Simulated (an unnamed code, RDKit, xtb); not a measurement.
# C4H8F2O: ranking a sample of isomers, part 2 of 2

Which of a sample of isomers of C4H8F2O is the most stable in the gas at 298.15 K, and what are its properties? The sample is small against all isomers, and the most stable one of this formula need not be in it.

xtb, the unnamed code and PySCF; isolated molecules. The steps go on from the part before.

### 9 Energies at the top level

Single points at CCSD(T)/def2-SVP + MP2/def2-TZVPP - MP2/def2-SVP on the refined geometries decide the order.

c845a, CCSD(T)/def2-SVP:

Input file input.yaml:

```yaml
crystal:
  periodic: [false, false, false]
  atoms:
    - {symbol: C, position_ang: [-1.831275, -2.549013, 0.220170]}
    - {symbol: C, position_ang: [-1.619089, -1.049171, 0.404938]}
    - {symbol: C, position_ang: [-0.257991, -0.575431, -0.071270]}
    - {symbol: C, position_ang: [1.111443, 1.341358, -0.295311]}
    - {symbol: F, position_ang: [0.750773, -1.255433, 0.591780]}
    - {symbol: F, position_ang: [-0.070930, -0.900224, -1.405050]}
    - {symbol: O, position_ang: [-0.133131, 0.768140, 0.116281]}
    - {symbol: H, position_ang: [-2.833488, -2.851503, 0.580223]}
    - {symbol: H, position_ang: [-1.747575, -2.830405, -0.847811]}
    - {symbol: H, position_ang: [-1.072273, -3.126859, 0.783046]}
    - {symbol: H, position_ang: [-2.374860, -0.459294, -0.151935]}
    - {symbol: H, position_ang: [-1.704378, -0.754086, 1.470265]}
    - {symbol: H, position_ang: [1.044578, 2.420697, -0.069303]}
    - {symbol: H, position_ang: [1.959690, 0.895761, 0.263942]}
    - {symbol: H, position_ang: [1.275670, 1.198181, -1.383162]}
basis:
  gaussian:
    orbitals: def2-SVP
total_charge: 0
magnetization:
  spin_polarized: false
  initial_magnetization: 0
correlation:
  method: ccsd_t
  frozen_orbitals: {O: 1, C: 1, H: 0, F: 1}
```

Launch:

```console
dft run input.yaml --threads 4 --pin off --max-ram 7830MiB --events-out events.jsonl --progress --plain --runs-dir runs
```

Log, shortened:

```text
Warning: RAYON_NUM_THREADS=4 ignored (pool sized by the plan → 4); use --threads N
Functional definition: HF
  name "HF"
[...]
1391 factors; integrals over basis functions are off by at most 1.2e-3 eV
[...]
mean field -11688.65043532 eV, -429.5499806461 hartree, gradient 1.8e-6 eV, S^2 0.000000; 0 other end points of the search recorded, 0 dependent functions left out
7 core orbitals not correlated: weight in the atoms' cores, before any rotation towards them, 1.000 or more for the frozen orbitals, at most 0.000 for the correlated occupied ones
reference -11688.65043532 eV, -429.5499806461 hartree; 22, 22 occupied and 109, 109 virtual orbitals, 1391 factors
second order -30.32054342 eV of doubles, -0.00000000 eV of singles
cycle   1  -31.02555923 eV  change   -7.1e-1 eV  update   1.1e-1
[...]
cycle   9  -31.90183044 eV  change   -8.7e-6 eV  update   1.3e-5
perturbative correction -0.79825090 eV, -0.0293351796 hartree
Total energy: -11721.35051667 eV, -430.7516864707 hartree
```

Run time: 17 s. Hardware: 4 threads of Intel Xeon Platinum 8375C at 2.90GHz (Ice Lake), shared host; peak memory 1.2 GiB.

### 10 c845a at MP2/def2-TZVPP

input.yaml, as its differences from that of step 9:

```diff
@@ -19,10 +19,3 @@
 basis:
-  gaussian:
-    orbitals: def2-SVP
-total_charge: 0
-magnetization:
-  spin_polarized: false
-  initial_magnetization: 0
-correlation:
-  method: ccsd_t
-  frozen_orbitals: {O: 1, C: 1, H: 0, F: 1}
+  gaussian: {orbitals: def2-TZVPP}
+correlation: {method: mp2, frozen_orbitals: {O: 1, C: 1, H: 0, F: 1}}
```

Launch:

```console
dft run input.yaml --threads 4 --pin off --max-ram 7830MiB --events-out events.jsonl --progress --plain --runs-dir runs
```

Log:

```text
Warning: RAYON_NUM_THREADS=4 ignored (pool sized by the plan → 4); use --threads N
[... 2 set-up lines as earlier in the session ...]
  exchange = exact_x
  correlation = 0
2006 factors; integrals over basis functions are off by at most 1.1e-3 eV
mean field evaluation 1: about -11697.3743 eV, gradient 4.7e1 eV
mean field evaluation 2: about -11697.7030 eV, gradient 4.8e1 eV
mean field evaluation 4: about -11702.4556 eV, gradient 4.8e0 eV
mean field evaluation 8: about -11702.5302 eV, gradient 2.9e-1 eV
mean field -11702.53053337 eV, -430.0600648411 hartree, gradient 2.5e-6 eV, S^2 0.000000; 0 other end points of the search recorded, 0 dependent functions left out
7 core orbitals not correlated: weight in the atoms' cores, before any rotation towards them, 1.000 or more for the frozen orbitals, at most 0.000 for the correlated occupied ones
reference -11702.53053337 eV, -430.0600648411 hartree; 22, 22 occupied and 300, 300 virtual orbitals, 2006 factors
second order -38.64224244 eV of doubles, -0.00000000 eV of singles
Total energy: -11741.17277581 eV, -431.4801410581 hartree
```

Run time: 6 s. Hardware: 4 threads of Intel Xeon Platinum 8375C at 2.90GHz (Ice Lake), shared host; peak memory 1.1 GiB.

### 11 c462a at CCSD(T)/def2-SVP

Input file input.yaml:

```yaml
crystal:
  periodic: [false, false, false]
  atoms:
    - symbol: C
      position_ang: [-0.949919, 1.075883, 0.070894]
    - symbol: C
      position_ang: [-0.688958, -0.421238, -0.013188]
    - symbol: C
      position_ang: [-1.896084, -1.266225, 0.387683]
    - symbol: C
      position_ang: [0.501874, -1.767664, -1.580229]
    - symbol: F
      position_ang: [-0.215280, -2.946072, -1.584362]
    - symbol: F
      position_ang: [1.064029, -1.642227, -2.801817]
    - symbol: O
      position_ang: [-0.301529, -0.691100, -1.381867]
    - symbol: H
      position_ang: [-1.781913, 1.357316, -0.605617]
    - symbol: H
      position_ang: [-0.051157, 1.649088, -0.227921]
    - symbol: H
      position_ang: [-1.228099, 1.363660, 1.103673]
    - symbol: H
      position_ang: [0.176830, -0.680994, 0.643882]
    - symbol: H
      position_ang: [-2.753198, -1.044941, -0.279831]
    - symbol: H
      position_ang: [-2.196536, -1.038624, 1.430111]
    - symbol: H
      position_ang: [-1.672570, -2.346832, 0.312934]
    - symbol: H
      position_ang: [1.300378, -1.872095, -0.802623]
basis:
  gaussian: {orbitals: def2-SVP}
correlation: {method: ccsd_t, frozen_orbitals: {O: 1, C: 1, H: 0, F: 1}}
```

Launch:

```console
dft run input.yaml --threads 4 --pin off --max-ram 7830MiB --events-out events.jsonl --progress --plain --runs-dir runs
```

Log, shortened:

```text
Warning: RAYON_NUM_THREADS=4 ignored (pool sized by the plan → 4); use --threads N
[... 2 set-up lines as earlier in the session ...]
[...]
1392 factors; integrals over basis functions are off by at most 1.2e-3 eV
[...]
mean field -11688.46147191 eV, -429.5430363689 hartree, gradient 2.0e-6 eV, S^2 0.000000; 0 other end points of the search recorded, 0 dependent functions left out
7 core orbitals not correlated: weight in the atoms' cores, before any rotation towards them, 1.000 or more for the frozen orbitals, at most 0.000 for the correlated occupied ones
reference -11688.46147191 eV, -429.5430363689 hartree; 22, 22 occupied and 109, 109 virtual orbitals, 1392 factors
second order -30.35815274 eV of doubles, -0.00000000 eV of singles
cycle   1  -31.05151081 eV  change   -6.9e-1 eV  update   1.1e-1
[...]
cycle   9  -31.92258147 eV  change   -5.7e-6 eV  update   1.4e-5
perturbative correction -0.80095811 eV, -0.0294346675 hartree
Total energy: -11721.18501148 eV, -430.7456042674 hartree
```

Wall time 16 s (4 threads of Intel Xeon Platinum 8375C at 2.90GHz (Ice Lake), shared host); peak memory 1.2 GiB.

### 12 Free energies and the winner

Energies in kcal/mol from c845a; G adds the thermal terms to the CCSD(T)/def2-SVP + MP2/def2-TZVPP - MP2/def2-SVP energy. The columns left of the relaxed level are at the tight-binding geometries.

```
label                SMILES     spin  GFN2-xTB  HF/STO-3G  r2SCAN-D4/def2-SVP  PBE-D3(BJ)/def2-SVP  HF/def2-SVP  MP2/def2-SVP  CCSD(T)/def2-SVP + MP2/def2-TZVPP - MP2/def2-SVP    G  share at equilibrium     T1
c845a           CCC(F)(F)OC  singlet       0.0        0.0                 0.0                  0.0          0.0           0.0                                               0.0  0.0                79.4 %  0.010
c092a         CC(C)(O)C(F)F  singlet       9.6       13.7                 5.6                  4.9          7.7           3.0                                               0.8  0.9                18.2 %  0.010
c462a           CC(C)OC(F)F  singlet       5.0        5.4                 4.7                  3.5          4.4           3.5                                               2.4  2.6                 1.0 %  0.011
c980a  C[C@H](F)O[C@@H](C)F  singlet       4.6        5.3                 5.9                  5.1          4.6           6.0                                               2.9  2.6                 0.9 %  0.011
c840a           CC(C)(F)OCF  singlet       2.5        6.9                 5.8                  5.4          6.0           5.6                                               3.0  3.0                 0.5 %  0.011
```

Lowest found: c845a, `CCC(F)(F)OC`, a singlet. Bond lengths: C1–C2 1.526 Å, C2–C3 1.518 Å, C3–F5 1.386 Å, C3–F6 1.385 Å, C3–O7 1.362 Å, C4–O7 1.431 Å, C1–H8 1.107 Å, C1–H9 1.108 Å, C1–H10 1.108 Å, C2–H11 1.109 Å, C2–H12 1.109 Å, C4–H13 1.105 Å, C4–H14 1.109 Å, C4–H15 1.109 Å. Some angles: C1–C2–C3 113.2°, C2–C3–F5 110.5°, C2–C3–F6 110.5°, C2–C3–O7 110.3°, F5–C3–F6 104.3°, F5–C3–O7 110.6°, F6–C3–O7 110.6°, C3–O7–C4 115.8°, C1–C2–H11 111.6°, C1–C2–H12 111.5°.

```xyz
15

C    -1.8313   -2.5490    0.2202
C    -1.6191   -1.0492    0.4049
C    -0.2580   -0.5754   -0.0713
C     1.1114    1.3414   -0.2953
F     0.7508   -1.2554    0.5918
F    -0.0709   -0.9002   -1.4050
O    -0.1331    0.7681    0.1163
H    -2.8335   -2.8515    0.5802
H    -1.7476   -2.8304   -0.8478
H    -1.0723   -3.1269    0.7830
H    -2.3749   -0.4593   -0.1519
H    -1.7044   -0.7541    1.4703
H     1.0446    2.4207   -0.0693
H     1.9597    0.8958    0.2639
H     1.2757    1.1982   -1.3832
```

### 13 What came out

What follows sums up all 2 parts.

| quantity | value |
| --- | --- |
| lowest structure found | CCC(F)(F)OC, singlet |
| next finalist | CC(C)(O)C(F)F, singlet, 0.9 kcal/mol higher in G |
| share at equilibrium, among the finalists | 79.4 % |
| funnel | 47 starts, 45 minima at GFN2-xTB, 18 screening runs, 6 relaxed, 5 ranked |

What this shows: `CCC(F)(F)OC` comes out lowest. Its margin of 0.9 kcal/mol is inside the likely error of CCSD(T)/def2-SVP + MP2/def2-TZVPP - MP2/def2-SVP with harmonic terms (about 1.5 kcal/mol), so the order of the first two is not settled. GFN2-xTB, HF/STO-3G, r2SCAN-D4/def2-SVP, PBE-D3(BJ)/def2-SVP, HF/def2-SVP and MP2/def2-SVP already put its bonding pattern lowest among the structures in one piece. 29 minima inside the window were never screened. The search is not exhaustive (a finite list of starts, one conformer a finalist), so a lower isomer can't be ruled out. Only 14 drawn patterns were tried, so whole families of isomers are missing, and the result ranks this sample alone.
